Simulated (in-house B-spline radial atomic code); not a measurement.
# Yb⁴³⁺: excited configurations

How much energy does it take to promote electrons of Yb⁴³⁺ to other shells? Each configuration is solved by itself and compared with the reference.

Program: in-house B-spline radial atomic code version 1. Level of theory: Dirac-Hartree-Fock, average of configuration, Fermi nucleus, basis-set limit. These are calculated values, not measurements, unless marked.

### 1 The system

| Property | Result |
| --- | --- |
| element | ytterbium (Z = 70) |
| charge | +43 |
| electrons | 27 |
| configuration | [Ar] 3d9 |
| Hamiltonian | Dirac-Coulomb |
| nucleus | Fermi, rms radius 5.311 fm |

Outer shells as boxes (Hund's rule):

[Ar] 3d9
```
[Ar] core
3d [↑↓][↑↓][↑↓][↑↓][↑ ]
```

The boxes draw the filling by Hund's rule, which heavy ions in jj coupling don't follow; these runs average over all states of the configuration.

Settings of the run:

```ini
Z = 70
electrons = 27.0
configuration = [Ar] 3d9
hamiltonian = dirac
method = hf
spin_polarised = False
nucleus = fermi
rms_radius = 5.3108
mass_number = 174
atomic_mass = 173.938867545
speed_of_light = 137.035999084
```

From the earlier run of the reference: total energy -12783.921016 hartree. Levels, eight at most:

| orbital | occupation | energy (eV) | <r> (bohr) |
| --- | --- | --- | --- |
| 2s1/2 | 2 | -12705.3 | 0.08245 |
| 2p1/2 | 2 | -12204.3 | 0.06858 |
| 2p3/2 | 4 | -11148.5 | 0.07597 |
| 3s1/2 | 2 | -4421.85 | 0.2106 |
| 3p1/2 | 2 | -4205.84 | 0.2003 |
| 3p3/2 | 4 | -3964.98 | 0.2127 |
| 3d3/2 | 3.6 | -3620.76 | 0.1860 |
| 3d5/2 | 5.4 | -3567.81 | 0.1899 |

### 2 [Ne] 3s2 3p5 3d9 7p1

Changes to the settings of step 1:

```diff
@@ -2,3 +2,3 @@
 electrons = 27.0
-configuration = [Ar] 3d9
+configuration = [Ne] 3s2 3p5 3d9 7p1
 hamiltonian = dirac
```

From the run's result record (rounded, not every field):

```text
{
  "status": "converged",
  "iterations": 8,
  "energy [hartree]": {"total": -12657.4954303, "kinetic": 14166.7803589, "nuclear": -28946.6749178, "coulomb": 2324.30593222, "exact_exchange": -201.9068036},
  "breit [hartree]": {"gaunt": 14.71461, "retardation": -1.498776, "frequency_dependence": -0.2388591},
  "qed [hartree]": {"self_energy": 11.24824, "uehling": -1.99227, "wichmann_kroll": 0.07263949},
  "recoil [hartree]": 0.02652282,
  "total_with_corrections [hartree]": -12635.1633281,
  "orbitals [hartree, bohr; first row names the columns]": [
    ["name", "occ", "eps", "<r>"],
    ["1s1/2", 2.0, -2352.5418, 0.019655],
    ["2s1/2", 2.0, -471.0499, 0.082383],
    ["2p1/2", 2.0, -452.73724, 0.068582],
    ["2p3/2", 4.0, -413.86513, 0.075976],
    ["3s1/2", 2.0, -165.26387, 0.20982],
    ["3p1/2", 1.6667, -157.6965, 0.19927],
    ["3p3/2", 3.3333, -148.76352, 0.2115],
    ["3d3/2", 3.6, -136.24836, 0.18471],
    ["3d5/2", 5.4, -134.28085, 0.18854],
    ["7p1/2", 0.33333, -22.446899, 1.4494],
    ["7p3/2", 0.66667, -21.976988, 1.4808]
  ],
  "sum_r [bohr^k]": {"-1": 413.5448, "1": 5.255329, "2": 3.19026},
  "energy_minus_base [hartree]": 126.425585,
  "energy_minus_base_with_corrections [hartree]": 126.228373
}
```

Run time: 0.58 s. Hardware: 1 thread, shared host.

energy_minus_base is the energy less that of the reference run.

### 3 [Ne] 3s2 3p5 3d9 7s1

Changes to the settings of step 2:

```diff
@@ -2,3 +2,3 @@
 electrons = 27.0
-configuration = [Ne] 3s2 3p5 3d9 7p1
+configuration = [Ne] 3s2 3p5 3d9 7s1
 hamiltonian = dirac
```

Main fields:

```text
{
  "status": "converged",
  "iterations": 8,
  "energy [hartree]": {"total": -12658.3402449, "kinetic": 14168.461523, "nuclear": -28949.4000591, "coulomb": 2324.51661264, "exact_exchange": -201.918321482},
  "breit [hartree]": {"gaunt": 14.71132, "retardation": -1.497756, "frequency_dependence": -0.2384015},
  "qed [hartree]": {"self_energy": 11.25542, "uehling": -1.993577, "wichmann_kroll": 0.07268541},
  "recoil [hartree]": 0.02654225,
  "total_with_corrections [hartree]": -12636.004015,
  "orbitals [hartree, bohr; first row names the columns]": [
    ["name", "occ", "eps", "<r>"],
    ["1s1/2", 2.0, -2352.5424, 0.019654],
    ["2s1/2", 2.0, -471.04951, 0.082381],
    ["2p1/2", 2.0, -452.73165, 0.068582],
    ["2p3/2", 4.0, -413.85894, 0.075975],
    ["3s1/2", 2.0, -165.25889, 0.2098],
    ["3p1/2", 1.6667, -157.68496, 0.19927],
    ["3p3/2", 3.3333, -148.75175, 0.21151],
    ["3d3/2", 3.6, -136.23784, 0.18471],
    ["3d5/2", 5.4, -134.27023, 0.18854],
    ["7s1/2", 1.0, -22.978423, 1.4374]
  ],
  "sum_r [bohr^k]": {"-1": 413.5837, "1": 5.22234, "2": 3.077315},
  "energy_minus_base [hartree]": 125.580771,
  "energy_minus_base_with_corrections [hartree]": 125.387686
}
```

Wall time 0.49 s (1 thread, shared host).

### 4 [Ar] 3d8 7f1

Changes to the settings of step 3:

```diff
@@ -2,3 +2,3 @@
 electrons = 27.0
-configuration = [Ne] 3s2 3p5 3d9 7s1
+configuration = [Ar] 3d8 7f1
 hamiltonian = dirac
```

Main fields:

```text
{
  "status": "converged",
  "iterations": 8,
  "energy [hartree]": {"total": -12672.4698053, "kinetic": 14191.5669802, "nuclear": -28980.3570278, "coulomb": 2319.40889411, "exact_exchange": -203.088651805},
  "breit [hartree]": {"gaunt": 14.82329, "retardation": -1.514537, "frequency_dependence": -0.2450266},
  "qed [hartree]": {"self_energy": 11.26302, "uehling": -1.992957, "wichmann_kroll": 0.07267211},
  "recoil [hartree]": 0.02661876,
  "total_with_corrections [hartree]": -12650.036725,
  "orbitals [hartree, bohr; first row names the columns]": [
    ["name", "occ", "eps", "<r>"],
    ["1s1/2", 2.0, -2352.2892, 0.019657],
    ["2s1/2", 2.0, -471.37623, 0.082391],
    ["2p1/2", 2.0, -453.02503, 0.068527],
    ["2p3/2", 4.0, -414.18236, 0.0759],
    ["3s1/2", 2.0, -165.68183, 0.20962],
    ["3p1/2", 2.0, -157.79943, 0.19921],
    ["3p3/2", 4.0, -148.83627, 0.21146],
    ["3d3/2", 3.2, -136.61571, 0.18446],
    ["3d5/2", 4.8, -134.63641, 0.18829],
    ["7f5/2", 0.42857, -20.32819, 1.4848],
    ["7f7/2", 0.57143, -20.290541, 1.488]
  ],
  "sum_r [bohr^k]": {"-1": 414.0259, "1": 5.288919, "2": 3.280357},
  "energy_minus_base [hartree]": 111.45121,
  "energy_minus_base_with_corrections [hartree]": 111.354976
}
```

It took 0.58 s on 1 thread, shared host.

### 5 Configuration [Ne] 3s2 3p5 3d9 5p1

Changes to the settings of step 4:

```diff
@@ -2,3 +2,3 @@
 electrons = 27.0
-configuration = [Ar] 3d8 7f1
+configuration = [Ne] 3s2 3p5 3d9 5p1
 hamiltonian = dirac
```

Main fields:

```text
{
  "status": "converged",
  "iterations": 8,
  "energy [hartree]": {"total": -12680.9550538, "kinetic": 14191.5913632, "nuclear": -29017.1226564, "coulomb": 2346.70204543, "exact_exchange": -202.125806009},
  "breit [hartree]": {"gaunt": 14.73996, "retardation": -1.503164, "frequency_dependence": -0.23952},
  "qed [hartree]": {"self_energy": 11.24942, "uehling": -1.992259, "wichmann_kroll": 0.07263994},
  "recoil [hartree]": 0.02655592,
  "total_with_corrections [hartree]": -12658.6014265,
  "orbitals [hartree, bohr; first row names the columns]": [
    ["name", "occ", "eps", "<r>"],
    ["1s1/2", 2.0, -2351.5558, 0.019655],
    ["2s1/2", 2.0, -470.14885, 0.08239],
    ["2p1/2", 2.0, -451.82379, 0.068588],
    ["2p3/2", 4.0, -412.95989, 0.075982],
    ["3s1/2", 2.0, -164.46327, 0.20989],
    ["3p1/2", 1.6667, -156.89245, 0.19933],
    ["3p3/2", 3.3333, -147.9674, 0.21158],
    ["3d3/2", 3.6, -135.42888, 0.18481],
    ["3d5/2", 5.4, -133.46395, 0.18864],
    ["5p1/2", 0.33333, -46.525247, 0.6899],
    ["5p3/2", 0.66667, -45.128873, 0.71194]
  ],
  "sum_r [bohr^k]": {"-1": 414.5512, "1": 4.491039, "2": 1.331546},
  "energy_minus_base [hartree]": 102.965962,
  "energy_minus_base_with_corrections [hartree]": 102.790274
}
```

It took 0.52 s on 1 thread, shared host.

### 6 Configuration [Ne] 3s2 3p5 3d9 4f1

Changes to the settings of step 5:

```diff
@@ -2,3 +2,3 @@
 electrons = 27.0
-configuration = [Ne] 3s2 3p5 3d9 5p1
+configuration = [Ne] 3s2 3p5 3d9 4f1
 hamiltonian = dirac
```

Main fields:

```text
{
  "status": "converged",
  "iterations": 8,
  "energy [hartree]": {"total": -12698.4004176, "kinetic": 14206.9379, "nuclear": -29077.200052, "coulomb": 2374.50290342, "exact_exchange": -202.641168934},
  "breit [hartree]": {"gaunt": 14.71564, "retardation": -1.500405, "frequency_dependence": -0.2384066},
  "qed [hartree]": {"self_energy": 11.24652, "uehling": -1.992135, "wichmann_kroll": 0.07263412},
  "recoil [hartree]": 0.02652288,
  "total_with_corrections [hartree]": -12676.0700517,
  "orbitals [hartree, bohr; first row names the columns]": [
    ["name", "occ", "eps", "<r>"],
    ["1s1/2", 2.0, -2350.6578, 0.019654],
    ["2s1/2", 2.0, -469.09832, 0.082379],
    ["2p1/2", 2.0, -450.79658, 0.068578],
    ["2p3/2", 4.0, -411.91789, 0.075972],
    ["3s1/2", 2.0, -163.38581, 0.21004],
    ["3p1/2", 1.6667, -155.80939, 0.19951],
    ["3p3/2", 3.3333, -146.89855, 0.2118],
    ["3d3/2", 3.6, -134.35573, 0.185],
    ["3d5/2", 5.4, -132.3925, 0.18885],
    ["4f5/2", 0.42857, -63.145504, 0.37928],
    ["4f7/2", 0.57143, -62.971164, 0.38121]
  ],
  "sum_r [bohr^k]": {"-1": 415.4094, "1": 4.169914, "2": 0.9373485},
  "energy_minus_base [hartree]": 85.520598,
  "energy_minus_base_with_corrections [hartree]": 85.3216489
}
```

Run time: 0.55 s. Hardware: 1 thread, shared host.

Radial density 4πr²n(r) and radial functions P(r) = rR(r):

| r (bohr) | 4πr²n | 3p3/2 | 3d5/2 | 4f7/2 |
| --- | --- | --- | --- | --- |
| 0.00144 | 10.73 | 0.0097 | 0.0001 | 0.0000 |
| 0.00206 | 18.21 | 0.0190 | 0.0002 | 0.0000 |
| 0.00296 | 29.95 | 0.0371 | 0.0004 | 0.0000 |
| 0.00424 | 46.46 | 0.0711 | 0.0012 | 0.0000 |
| 0.00607 | 66.72 | 0.1333 | 0.0034 | 0.0000 |
| 0.00869 | 86.15 | 0.2430 | 0.0093 | 0.0001 |
| 0.0125 | 96.66 | 0.4280 | 0.0250 | 0.0003 |
| 0.0178 | 92.74 | 0.6990 | 0.0631 | 0.0010 |
| 0.0256 | 83.95 | 1.0549 | 0.1558 | 0.0039 |
| 0.0366 | 93.26 | 1.3693 | 0.3534 | 0.0135 |
| 0.0525 | 117.8 | 1.3799 | 0.7335 | 0.0442 |
| 0.0752 | 113.6 | 0.7277 | 1.3295 | 0.1313 |
| 0.108 | 87.13 | -0.6673 | 2.0159 | 0.3463 |
| 0.154 | 92.79 | -2.0534 | 2.3790 | 0.7602 |
| 0.221 | 76.63 | -2.3237 | 2.0110 | 1.3521 |
| 0.317 | 24.68 | -1.3360 | 1.0638 | 1.7643 |
| 0.454 | 3.639 | -0.3525 | 0.2913 | 1.4798 |
| 0.650 | 0.4345 | -0.0327 | 0.0310 | 0.6513 |
| 0.931 | 0.01236 | -0.0007 | 0.0008 | 0.1119 |
| 1.33 | 2.544e-05 | 0.0000 | 0.0000 | 0.0051 |

On the record's full grid the radial density has clear maxima near r = 0.013, 0.063, 0.15 bohr.

### 7 Energies above the reference

| net move | configuration | energy above the reference (eV) | with Breit, QED, recoil (eV) | largest <r> (bohr) |
| --- | --- | --- | --- | --- |
| 3p → 4f | [Ne] 3s2 3p5 3d9 4f1 | 2327.13 | 2321.72 | 0.381 |
| 3p → 5p | [Ne] 3s2 3p5 3d9 5p1 | 2801.85 | 2797.07 | 0.712 |
| 3d → 7f | [Ar] 3d8 7f1 | 3032.74 | 3030.12 | 1.49 |
| 3p → 7s | [Ne] 3s2 3p5 3d9 7s1 | 3417.23 | 3411.97 | 1.44 |
| 3p → 7p | [Ne] 3s2 3p5 3d9 7p1 | 3440.22 | 3434.85 | 1.48 |

Quantum defects of the promoted electron, δ = n − ζ/√(−2ε) with ζ = 44 and ε its orbital energy in hartree:

| promotion | δ |
| --- | --- |
| 3p → 4f | 0.082 |
| 3p → 5p | 0.392 |
| 3d → 7f | 0.096 |
| 3p → 7s | 0.510 |
| 3p → 7p | 0.387 |

**Reading.** At the bottom stands 3p → 4f (2327.13 eV), at the top 3p → 7p (3440.22 eV). Two partly filled shells share a symmetry and can mix in the average, which may lower the energy, for: 3p → 5p; 3p → 7p. These are averages over configurations, without correlation, not spectroscopic levels.
